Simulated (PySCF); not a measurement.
# C₄H₉OPSi: a tour of settings

Which settings matter for C₄H₉OPSi (`O=C[C@H]1C[Si@H](P)C1`)?

Programs: PySCF 2.14.0, with density-fitted response routines of our own. Each step states its level of theory. These are calculated values for one molecule in the gas phase, unless marked as measured. Atoms are numbered from 0 throughout.

### 1 The molecule as given

16 atoms, charge 0, multiplicity 1; geometry from: GFN2-xTB.

Bonds of the start (Å): O0–C1 1.20, C1–C2 1.49, C2–C3 1.53, C3–Si4 1.91, Si4–P5 2.24, Si4–C6 1.92, C6–C2 1.55, C1–H7 1.11, C2–H8 1.09, C3–H9 1.09, C3–H10 1.09, Si4–H11 1.47, P5–H12 1.38, P5–H13 1.38, C6–H14 1.09, C6–H15 1.09.

### 2 Nuclear shieldings: PBE0/MINI

Job settings and geometry (Å):

```
{"job": {"kind": "nmr", "xc": "PBE0", "basis": "MINI", "pop": false, "scf": {"conv": 1e-06}}, "charge": 0, "multiplicity": 1}
O     -1.928363    -1.311870    -1.009991
C     -2.169588    -0.388124    -0.282387
C     -1.251946     0.127651     0.775347
C     -0.203275    -0.918079     1.178896
Si     1.028745    -0.180818    -0.082041
P      2.981784     0.469529     0.812132
C     -0.343567     1.154204     0.052327
H     -3.100718     0.202415    -0.403140
H     -1.824021     0.554553     1.601131
H      0.095118    -0.804496     2.218867
H     -0.547360    -1.937232     1.028709
H      1.076377    -0.855574    -1.383404
H      3.434909     1.069810    -0.349015
H      3.624266    -0.719957     0.521857
H     -0.099958     1.991008     0.703676
H     -0.780003     1.555926    -0.859408
```

With the program's defaults for keys left out, this is: GIAO PBE0/MINI NMR shielding, non-relativistic, gas phase.

Run with:

```bash
$ OMP_NUM_THREADS=1 python probes_run.py task.json out
```

This one command runs all jobs of the session in turn.

Log:

```text
final grid: 128240 points
cycle   1  E = -858.0233929473  dE =  8.993e-01  |g| = 5.869e-01  |ddm| = 5.990e+00
cycle   2  E = -857.7877666792  dE =  2.356e-01  |g| = 1.133e+00  |ddm| = 2.401e+00
cycle   3  E = -858.1465287381  dE = -3.588e-01  |g| = 9.830e-02  |ddm| = 1.501e+00
cycle   4  E = -858.1496313173  dE = -3.103e-03  |g| = 4.481e-02  |ddm| = 2.517e-01
cycle   5  E = -858.1502220276  dE = -5.907e-04  |g| = 6.179e-03  |ddm| = 6.792e-02
cycle   6  E = -858.1502347565  dE = -1.273e-05  |g| = 1.596e-03  |ddm| = 1.320e-02
cycle   7  E = -858.1502355205  dE = -7.640e-07  |g| = 2.628e-04  |ddm| = 2.829e-03
converged SCF energy = -858.1502355205

GIAO shielding tensors (ppm)
atom      isotropic    diamagn.    paramagn.     s11        s22        s33       span
  0 O     -453.527     383.307    -836.834  -1379.440   -486.156    505.016   1884.457
  1 C       78.864     244.794    -165.930     -4.759     81.793    159.558    164.317
  2 C      183.357     232.378     -49.021    164.297    189.562    196.212     31.916
  3 C      208.704     236.023     -27.319    191.881    206.785    227.446     35.566
  4 Si     640.684     870.509    -229.825    572.351    642.157    707.543    135.193
  5 P      898.640     963.350     -64.711    823.597    881.707    990.615    167.018
  6 C      206.742     234.892     -28.150    188.904    200.368    230.955     42.051
  7 H       19.222      26.929      -7.707     13.740     18.960     24.967     11.227
  8 H       26.999      29.958      -2.959     21.954     23.165     35.878     13.924
  9 H       28.626      27.528       1.098     23.587     26.421     35.869     12.282
 10 H       28.905      26.488       2.417     23.978     25.569     37.169     13.191
 11 H       27.307      26.054       1.254     22.802     26.197     32.923     10.121
 12 H       30.945      27.979       2.966     23.783     28.002     41.051     17.267
 13 H       30.880      28.376       2.505     23.739     27.985     40.918     17.179
 14 H       28.531      26.816       1.715     23.163     26.540     35.889     12.727
 15 H       29.636      25.566       4.071     24.468     26.891     37.550     13.082
```

Wall time 8.9 s (1 thread of Arm Neoverse N1, shared host); peak memory 0.42 GiB.

The references, computed at this level on geometries of the same kind, shield at (ppm): 1H TMS 30.72, 13C TMS 226.7, 29Si TMS 615.8, 17O H2O 376.3, 31P PH3 830.4. Their shielding less the atom's gives the shift. The references are single molecules in the gas phase, so shifts against H2O, NH3, PH3, H3PO4 or CFCl3 are not on the usual liquid scales and can be off by tens of ppm. Atoms listed in one row are averaged.

| atoms | environment | σ (ppm) | δ (ppm) |
| --- | --- | --- | --- |
| C1 | aldehyde carbonyl carbon | 78.9 | 147.9 |
| C2 | sp3 CH α to a carbonyl | 183.4 | 43.4 |
| C3, C6 | sp3 CH2 bonded to Si | 207.7 | 19.0 |
| H7 | hydrogen on an aldehyde carbonyl carbon | 19.22 | 11.50 |
| H8 | hydrogen on an sp3 CH α to a carbonyl | 27.00 | 3.72 |
| H11 | hydrogen on a silicon bonded to 2 C, P, in a 4-membered ring | 27.31 | 3.41 |
| H9, H14 | hydrogen on an sp3 CH2 bonded to Si | 28.58 | 2.14 |
| H10, H15 | hydrogen on an sp3 CH2 bonded to Si | 29.27 | 1.45 |
| H12, H13 | hydrogen on a phosphorus bonded to Si | 30.91 | -0.19 |
| O0 | aldehyde oxygen | -453.5 | 829.9 |
| Si4 | silicon bonded to 2 C, P, H, in a 4-membered ring | 640.7 | -24.9 |
| P5 | phosphorus bonded to Si, 2 H | 898.6 | -68.3 |

Ring of atoms C2, C3, Si4, C6: NICS(0) -8.2, NICS(1) -4.4, NICS(1)zz 1.3 ppm (means of both faces).

### 3 Spin-spin couplings: PBE0/pcseg-1

Settings changed since step 2:

```diff
@@ -1,2 +1,2 @@
-{"job": {"kind": "nmr", "xc": "PBE0", "basis": "MINI", "pop": false, "scf": {"conv": 1e-06}}, "charge": 0, "multiplicity": 1}
+{"job": {"kind": "j", "xc": "PBE0", "basis": "pcseg-1", "scf": {"guess": "random", "max_cycle": 57}}, "charge": 0, "multiplicity": 1}
 O     -1.928363    -1.311870    -1.009991
```

Method: PBE0/pcseg-1 indirect spin-spin coupling, non-relativistic, gas phase.

Log:

```text
start from random orthonormal orbitals
final grid: 128240 points
cycle   1  E = -758.8749461337  dE = -4.727e+02  |g| = 8.430e+00  |ddm| = 2.034e+02
cycle   2  E = -471.2380104559  dE =  2.876e+02  |g| = 2.050e+01  |ddm| = 7.788e+01
cycle   3  E = -804.5993729658  dE = -3.334e+02  |g| = 1.068e+01  |ddm| = 6.802e+01
cycle   4  E = -834.5591947864  dE = -2.996e+01  |g| = 5.914e+00  |ddm| = 2.853e+01
cycle   5  E = -841.5060071997  dE = -6.947e+00  |g| = 5.050e+00  |ddm| = 5.762e+01
cycle   6  E = -829.3979398511  dE =  1.211e+01  |g| = 8.172e+00  |ddm| = 5.472e+01
cycle   7  E = -838.5359539435  dE = -9.138e+00  |g| = 7.067e+00  |ddm| = 9.733e+00
cycle   8  E = -839.5137588298  dE = -9.778e-01  |g| = 6.916e+00  |ddm| = 1.685e+00
cycle   9  E = -839.7520612608  dE = -2.383e-01  |g| = 6.916e+00  |ddm| = 8.895e-01
cycle  10  E = -822.3003473776  dE =  1.745e+01  |g| = 9.797e+00  |ddm| = 2.528e+01
cycle  11  E = -859.1912400072  dE = -3.689e+01  |g| = 3.603e+00  |ddm| = 1.107e+01
cycle  12  E = -862.6658193725  dE = -3.475e+00  |g| = 1.424e+00  |ddm| = 3.196e+00
cycle  13  E = -862.9906244462  dE = -3.248e-01  |g| = 1.018e+00  |ddm| = 2.533e+00
cycle  14  E = -863.2683369913  dE = -2.777e-01  |g| = 2.534e-01  |ddm| = 1.665e+00
cycle  15  E = -863.2837064903  dE = -1.537e-02  |g| = 9.188e-02  |ddm| = 3.975e-01
cycle  16  E = -863.2861339292  dE = -2.427e-03  |g| = 2.187e-02  |ddm| = 1.731e-01
cycle  17  E = -863.2862689252  dE = -1.350e-04  |g| = 1.113e-02  |ddm| = 4.556e-02
cycle  18  E = -863.2862910120  dE = -2.209e-05  |g| = 5.544e-03  |ddm| = 1.840e-02
cycle  19  E = -863.2862982385  dE = -7.226e-06  |g| = 6.021e-04  |ddm| = 6.298e-03
cycle  20  E = -863.2862983297  dE = -9.125e-08  |g| = 2.800e-04  |ddm| = 9.606e-04
cycle  21  E = -863.2862983504  dE = -2.065e-08  |g| = 5.519e-05  |ddm| = 4.140e-04
cycle  22  E = -863.2862983514  dE = -1.001e-09  |g| = 1.983e-05  |ddm| = 1.314e-04
cycle  23  E = -863.2862983515  dE = -1.498e-10  |g| = 4.461e-06  |ddm| = 4.175e-05
converged SCF energy = -863.2862983515

Indirect spin-spin couplings (Hz)
  i      j    bonds     total        FC       PSO       DSO        SD
  0 O    1 C    1     12.783    -6.912    19.773    -0.078         -
  0 O    2 C    2     -0.262    -2.120     1.835     0.023         -
  0 O    3 C    3     -1.487    -1.669     0.197    -0.015         -
  0 O    4 Si   4      0.216     0.168     0.079     0.010    -0.040
  0 O    6 C    3     -2.209    -2.058    -0.163     0.012         -
  0 O    7 H    2     -1.855    -5.301     3.085     0.361         -
  0 O    8 H    3     -1.859    -2.782     0.625     0.297         -
  0 O    9 H    4     -0.224    -0.317    -0.101     0.194         -
  0 O   11 H    5     -0.930    -0.742    -0.034    -0.154         -
  0 O   14 H    4     -0.601    -0.603    -0.223     0.225         -
  0 O   15 H    4     -0.368    -0.158    -0.217     0.007         -
  1 C    2 C    1     50.661    52.515    -2.163     0.310         -
  1 C    3 C    2     -2.390    -2.267    -0.172     0.049         -
  1 C    4 Si   3     -0.828    -0.877     0.029    -0.007     0.027
  1 C    5 P    4      0.904     0.952     0.072    -0.080    -0.040
  1 C    6 C    2     -3.378    -3.406    -0.059     0.087         -
  1 C    7 H    1    165.296   165.464    -1.291     1.123         -
  1 C    8 H    2     -1.761    -1.391    -0.427     0.058         -
  1 C    9 H    3      6.331     6.436     0.212    -0.316         -
  1 C   10 H    3      5.054     5.109    -0.252     0.197         -
  1 C   11 H    4     -0.171    -0.124    -0.045    -0.002         -
  1 C   14 H    3      5.412     5.397     0.277    -0.262         -
  1 C   15 H    3      5.909     5.545    -0.071     0.436         -
  2 C    3 C    1     41.486    40.848     0.360     0.279         -
  2 C    4 Si   2     11.182    10.723     0.385    -0.049     0.123
  2 C    5 P    3      2.985     3.065    -0.071    -0.060     0.051
  2 C    6 C    1     35.045    34.085     0.684     0.276         -
  2 C    7 H    2     23.572    23.864    -0.236    -0.057         -
  2 C    8 H    1    147.851   146.343     0.342     1.166         -
  2 C    9 H    2     -2.170    -2.432     0.234     0.028         -
  2 C   10 H    2     -2.599    -2.928     0.317     0.012         -
  2 C   11 H    3     -0.137     0.038     0.001    -0.176         -
  2 C   12 H    4     -0.370    -0.210     0.080    -0.240         -
  2 C   13 H    4     -0.347    -0.174     0.081    -0.253         -
  2 C   14 H    2     -3.276    -3.563     0.250     0.036         -
  2 C   15 H    2     -1.468    -1.799     0.348    -0.017         -
  3 C    4 Si   1    -56.789   -54.894    -0.434    -0.120    -1.342
  3 C    5 P    2     12.060    12.029    -0.243    -0.013     0.288
  3 C    6 C    2     -3.236    -3.236    -0.059     0.059         -
  3 C    7 H    3      2.045     2.162     0.272    -0.388         -
  3 C    8 H    2     -1.852    -2.053     0.294    -0.093         -
  3 C    9 H    1    140.233   138.387     0.873     0.974         -
  3 C   10 H    1    140.254   138.604     0.654     0.996         -
  3 C   11 H    2      2.388     2.507     0.069    -0.188         -
  3 C   12 H    3      6.443     6.745     0.040    -0.342         -
  3 C   13 H    3      0.005     0.089    -0.020    -0.064         -
  3 C   14 H    3      0.382     0.406     0.103    -0.127         -
  3 C   15 H    3      6.933     7.112     0.205    -0.385         -
  4 Si   5 P    1     31.490    30.857    10.564    -0.086    -9.845
  4 Si   6 C    1    -53.013   -50.786    -0.645    -0.119    -1.463
  4 Si   7 H    4      0.364     0.169    -0.081     0.228     0.049
  4 Si   8 H    3    -14.179   -14.627     0.099     0.277     0.073
  4 Si   9 H    2      5.614     5.861    -0.117     0.060    -0.190
  4 Si  10 H    2      6.447     6.828    -0.146     0.076    -0.311
  4 Si  11 H    1   -221.541  -221.718     1.188    -0.381    -0.629
  4 Si  12 H    2      6.825     6.873     0.106    -0.030    -0.124
  4 Si  13 H    2      6.560     6.615     0.105    -0.033    -0.127
  4 Si  14 H    2      4.891     5.161    -0.136     0.060    -0.194
  4 Si  15 H    2      5.645     6.012    -0.133     0.084    -0.319
  5 P    6 C    2     10.087    10.146    -0.225    -0.011     0.176
  5 P    8 H    4      2.927     3.025     0.163    -0.270     0.008
  5 P    9 H    3      3.885     3.801     0.141     0.135    -0.191
  5 P   10 H    3      3.739     3.966     0.178    -0.352    -0.054
  5 P   11 H    2    -10.600    -9.382    -0.574    -0.404    -0.240
  5 P   12 H    1    176.980   171.498     4.126     0.420     0.935
  5 P   13 H    1    177.948   172.484     4.108     0.419     0.937
  5 P   14 H    3      3.807     3.724     0.144     0.141    -0.203
  5 P   15 H    3      2.906     3.126     0.176    -0.346    -0.049
  6 C    7 H    3      0.504     0.429     0.116    -0.041         -
  6 C    8 H    2     -4.288    -4.581     0.366    -0.073         -
  6 C    9 H    3      0.278     0.302     0.107    -0.131         -
  6 C   10 H    3      7.704     7.886     0.198    -0.380         -
  6 C   11 H    2      1.913     2.015     0.065    -0.167         -
  6 C   12 H    3      0.526     0.576    -0.027    -0.024         -
  6 C   13 H    3      6.656     6.956     0.043    -0.343         -
  6 C   14 H    1    140.279   138.584     0.746     0.949         -
  6 C   15 H    1    136.734   135.034     0.738     0.962         -
  7 H    8 H    3      0.462     0.203    -0.032     0.291         -
  7 H   10 H    4     -0.346     0.148     0.946    -1.440         -
  7 H   11 H    5     -0.394    -0.046     0.642    -0.989         -
  7 H   12 H    6     -0.306     0.039     0.396    -0.741         -
  7 H   13 H    6     -0.475    -0.016     0.476    -0.934         -
  7 H   15 H    4      0.504     0.097    -0.387     0.794         -
  8 H    9 H    3      7.166     6.797    -0.056     0.424         -
  8 H   10 H    3      0.618     0.968     1.038    -1.387         -
  8 H   11 H    4      0.251     1.137     0.965    -1.851         -
  8 H   12 H    5     -0.605    -0.057     0.474    -1.022         -
  8 H   13 H    5     -0.760    -0.172     0.487    -1.075         -
  8 H   14 H    3      9.693     9.282    -0.073     0.484         -
  8 H   15 H    3      1.081     1.401     1.055    -1.375         -
  9 H   10 H    2    -14.447   -14.426     1.876    -1.897         -
  9 H   11 H    3      2.932     4.159     0.849    -2.076         -
  9 H   12 H    4     -1.150    -0.169     0.372    -1.354         -
  9 H   13 H    4     -0.242    -0.054    -0.008    -0.180         -
  9 H   14 H    4      0.242     0.160     0.120    -0.039         -
  9 H   15 H    4     -1.708    -1.010     1.261    -1.959         -
 10 H   11 H    3      2.225     2.240    -0.009    -0.006         -
 10 H   12 H    4     -0.362     0.481     0.494    -1.337         -
 10 H   13 H    4     -0.372    -0.206     0.131    -0.297         -
 10 H   14 H    4     -1.734    -1.038     1.258    -1.953         -
 10 H   15 H    4      3.330     3.925     1.081    -1.676         -
 11 H   12 H    3      1.692     1.627    -0.079     0.144         -
 11 H   13 H    3      2.437     2.316    -0.099     0.220         -
 11 H   14 H    3      3.005     4.201     0.836    -2.033         -
 11 H   15 H    3      2.394     2.377    -0.021     0.038         -
 12 H   13 H    2    -12.334   -12.254     0.792    -0.872         -
 12 H   14 H    4     -0.211    -0.141    -0.069    -0.001         -
 12 H   15 H    4     -0.312    -0.213     0.102    -0.201         -
 13 H   14 H    4     -1.107    -0.106     0.378    -1.379         -
 13 H   15 H    4     -0.348     0.480     0.475    -1.302         -
 14 H   15 H    2    -14.481   -14.462     1.869    -1.888         -
```

Wall time 82 s (1 thread of Arm Neoverse N1, shared host); peak memory 0.81 GiB.

Despite a poor start guess, the SCF converged in 23 cycles.

This basis has no tight s functions, so the Fermi-contact terms are rough.

Couplings of 1 Hz or more, nine at most for each number of bonds, with means over like pairs (isotopes 13C, 1H, 17O, 31P, 29Si):

| pair | bonds | J (Hz) | Fermi contact (Hz) | dihedral (°) |
| --- | --- | --- | --- | --- |
| Si4–H11 | 1 | -221.5 | -221.7 | – |
| P5–H12 | 1 | 177.5 | 172.0 | – |
| C1–H7 | 1 | 165.3 | 165.5 | – |
| C2–H8 | 1 | 147.9 | 146.3 | – |
| C3–H9 | 1 | 140.3 | 138.5 | – |
| C3–H10 | 1 | 138.5 | 136.8 | – |
| C3–Si4 | 1 | -54.9 | -52.8 | – |
| C1–C2 | 1 | 50.7 | 52.5 | – |
| C2–C3 | 1 | 38.3 | 37.5 | – |
| C2–H7 | 2 | 23.6 | 23.9 | – |
| H9–H10 | 2 | -14.5 | -14.4 | – |
| H12–H13 | 2 | -12.3 | -12.3 | – |
| C2–Si4 | 2 | 11.2 | 10.7 | – |
| C3–P5 | 2 | 11.1 | 11.1 | – |
| P5–H11 | 2 | -10.6 | -9.4 | – |
| Si4–H12 | 2 | 6.7 | 6.7 | – |
| Si4–H10 | 2 | 6.0 | 6.4 | – |
| Si4–H9 | 2 | 5.3 | 5.5 | – |
| Si4–H8 | 3 | -14.2 | -14.6 | – |
| H8–H9 | 3 | 8.4 | 8.0 | -23 |
| C3–H15 | 3 | 7.3 | 7.5 | – |
| C1–H9 | 3 | 5.9 | 5.9 | -150 |
| C1–H10 | 3 | 5.5 | 5.3 | -27 |
| P5–H9 | 3 | 3.8 | 3.8 | 9 |
| C3–H12 | 3 | 3.4 | 3.6 | – |
| P5–H10 | 3 | 3.3 | 3.5 | -121 |
| C2–P5 | 3 | 3.0 | 3.1 | – |
| H10–H15 | 4 | 3.3 | 3.9 | – |
| P5–H8 | 4 | 2.9 | 3.0 | – |
| H9–H15 | 4 | -1.7 | -1.0 | – |

The spin-dipole term was solved for some atoms only; pairs without it lack that part.

The response was solved for the nuclei of C, H, P, Si alone, so couplings that need other nuclei can be missing.

Quadrupole couplings from the field gradients of the same density:

| atom | isotope | eQq/h (MHz) | η |
| --- | --- | --- | --- |
| O0 | 17O | 11.8 | 0.43 |

Joined with the shifts from before (PBE0/MINI, unscaled), the couplings predict the line list below for 600 MHz.

1H NMR δ 11.50 (s, 1H), 3.72 (td, J = 8.4, 2.9 Hz, 1H), 3.41 (d of sept, J = 10.6, 2.4 Hz, 1H), 2.14 (m, 2H), 1.45 (ddt, J = 14.5, 3.3, 2.0 Hz, 2H), -0.19 (dd, J = 177.5, 2.1 Hz, 2H). The letters are first-order; like nuclei with unlike couplings give more lines.

### 4 Excited states and response: PBE0/def2-SVPD

Job settings and geometry (Å):

```
{"job": {"kind": "uv", "xc": "PBE0", "basis": "def2-SVPD", "nstates": 25, "ntriplets": 2, "tda": true, "scf": {"max_cycle": 85}}, "charge": 0, "multiplicity": 1}
O     -1.020104    -0.693979    -0.534285
C     -1.147712    -0.205318    -0.149383
C     -0.662279     0.067527     0.410159
C     -0.107532    -0.485664     0.623636
Si     0.544206    -0.095653    -0.043400
P      1.577364     0.248381     0.429618
C     -0.181747     0.610574     0.027681
H     -1.640280     0.107078    -0.213261
H     -0.964907     0.293359     0.846998
H      0.050317    -0.425578     1.173781
H     -0.289553    -1.024796     0.544187
H      0.569403    -0.452599    -0.731821
H      1.817067     0.565929    -0.184629
H      1.917237    -0.380857     0.276062
H     -0.052878     1.053243     0.372245
H     -0.412622     0.823085    -0.454627
```

With the program's defaults for keys left out, this is: TDA PBE0/def2-SVPD, vertical, gas phase, core orbitals frozen in the response.

Log:

```text
final grid: 128240 points
cycle   1  E = -844.2729290667  dE =  3.286e+01  |g| = 3.903e+00  |ddm| = 1.352e+03
cycle   2  E = -822.2275884606  dE =  2.205e+01  |g| = 1.014e+01  |ddm| = 1.105e+04
cycle   3  E = -846.5071261338  dE = -2.428e+01  |g| = 7.026e-01  |ddm| = 1.122e+04
cycle   4  E = -846.5743208148  dE = -6.719e-02  |g| = 6.292e-01  |ddm| = 2.534e+02
cycle   5  E = -846.6597541171  dE = -8.543e-02  |g| = 1.489e-01  |ddm| = 1.090e+02
cycle   6  E = -846.6634026346  dE = -3.649e-03  |g| = 4.056e-02  |ddm| = 1.713e+01
cycle   7  E = -846.6636773813  dE = -2.747e-04  |g| = 1.343e-02  |ddm| = 6.325e+00
cycle   8  E = -846.6637171955  dE = -3.981e-05  |g| = 2.580e-03  |ddm| = 1.186e+00
cycle   9  E = -846.6637191121  dE = -1.917e-06  |g| = 8.494e-04  |ddm| = 5.903e-01
cycle  10  E = -846.6637195826  dE = -4.706e-07  |g| = 3.969e-04  |ddm| = 3.955e-01
cycle  11  E = -846.6637197299  dE = -1.473e-07  |g| = 1.637e-04  |ddm| = 2.463e-01
cycle  12  E = -846.6637197619  dE = -3.195e-08  |g| = 4.255e-05  |ddm| = 1.503e-01
cycle  13  E = -846.6637197640  dE = -2.148e-09  |g| = 1.097e-05  |ddm| = 5.302e-02
cycle  14  E = -846.6637197641  dE = -5.844e-11  |g| = 6.203e-06  |ddm| = 7.413e-03
converged SCF energy = -846.6637197641

Static polarisability (au): isotropic 70.559, principal 52.366 57.248 102.064

Singlet excitations
state   eV       nm        f      main configurations
  1   1.4696    843.7   0.01433   H->L 0.99
  2   2.4914    497.6   0.02302   H->L+1 0.97
  3   2.6840    461.9   0.00375   H->L+2 0.99
  4   2.9227    424.2   0.00393   H->L+3 0.95
  5   3.3214    373.3   0.00981   H->L+4 0.97
  6   3.6022    344.2   0.01437   H-1->L 0.97
  7   3.9502    313.9   0.03592   H->L+5 0.94
  8   4.2177    294.0   0.03622   H->L+6 0.77, H->L+7 0.14
  9   4.4602    278.0   0.16311   H->L+7 0.71, H->L+6 0.17
 10   4.5959    269.8   0.02779   H-1->L+1 0.66, H->L+8 0.23
 11   4.6424    267.1   0.03158   H->L+8 0.58, H-1->L+1 0.24, H-1->L+2 0.11
 12   4.8003    258.3   0.04064   H-2->L 0.90
 13   4.8914    253.5   0.00298   H-1->L+2 0.78, H->L+8 0.10
 14   5.0195    247.0   0.02852   H-1->L+3 0.81
 15   5.1280    241.8   0.01947   H->L+9 0.69, H-1->L+4 0.16
 16   5.2336    236.9   0.02538   H->L+10 0.66, H-3->L 0.17
 17   5.3100    233.5   0.04260   H-3->L 0.69, H->L+10 0.13, H->L+9 0.09
 18   5.4279    228.4   0.00104   H-1->L+4 0.71, H->L+10 0.13, H->L+9 0.12
 19   5.7153    216.9   0.00577   H->L+11 0.90
 20   5.8393    212.3   0.03155   H-2->L+1 0.92
 21   5.9643    207.9   0.00498   H-1->L+5 0.82, H->L+12 0.09
 22   6.0397    205.3   0.02494   H-2->L+2 0.85, H->L+12 0.08
 23   6.1661    201.1   0.00717   H->L+12 0.76, H-2->L+2 0.10
 24   6.2424    198.6   0.01362   H-2->L+3 0.84
 25   6.2773    197.5   0.02167   H-3->L+1 0.66, H-1->L+6 0.17

Triplet excitations (Tamm-Dancoff, eV): 1.2813 2.3450
```

Wall time 85 s (1 thread of Arm Neoverse N1, shared host); peak memory 0.85 GiB.

It converged, yet the result is unsound: all coordinates were scaled by 0.529, as when Å and bohr are mixed up. Its HOMO lies at -3.00 eV, against -8.61 eV in step 2 (PBE0/MINI), a different level, so the two don't compare directly.

(Continued in part 2 of 2.)
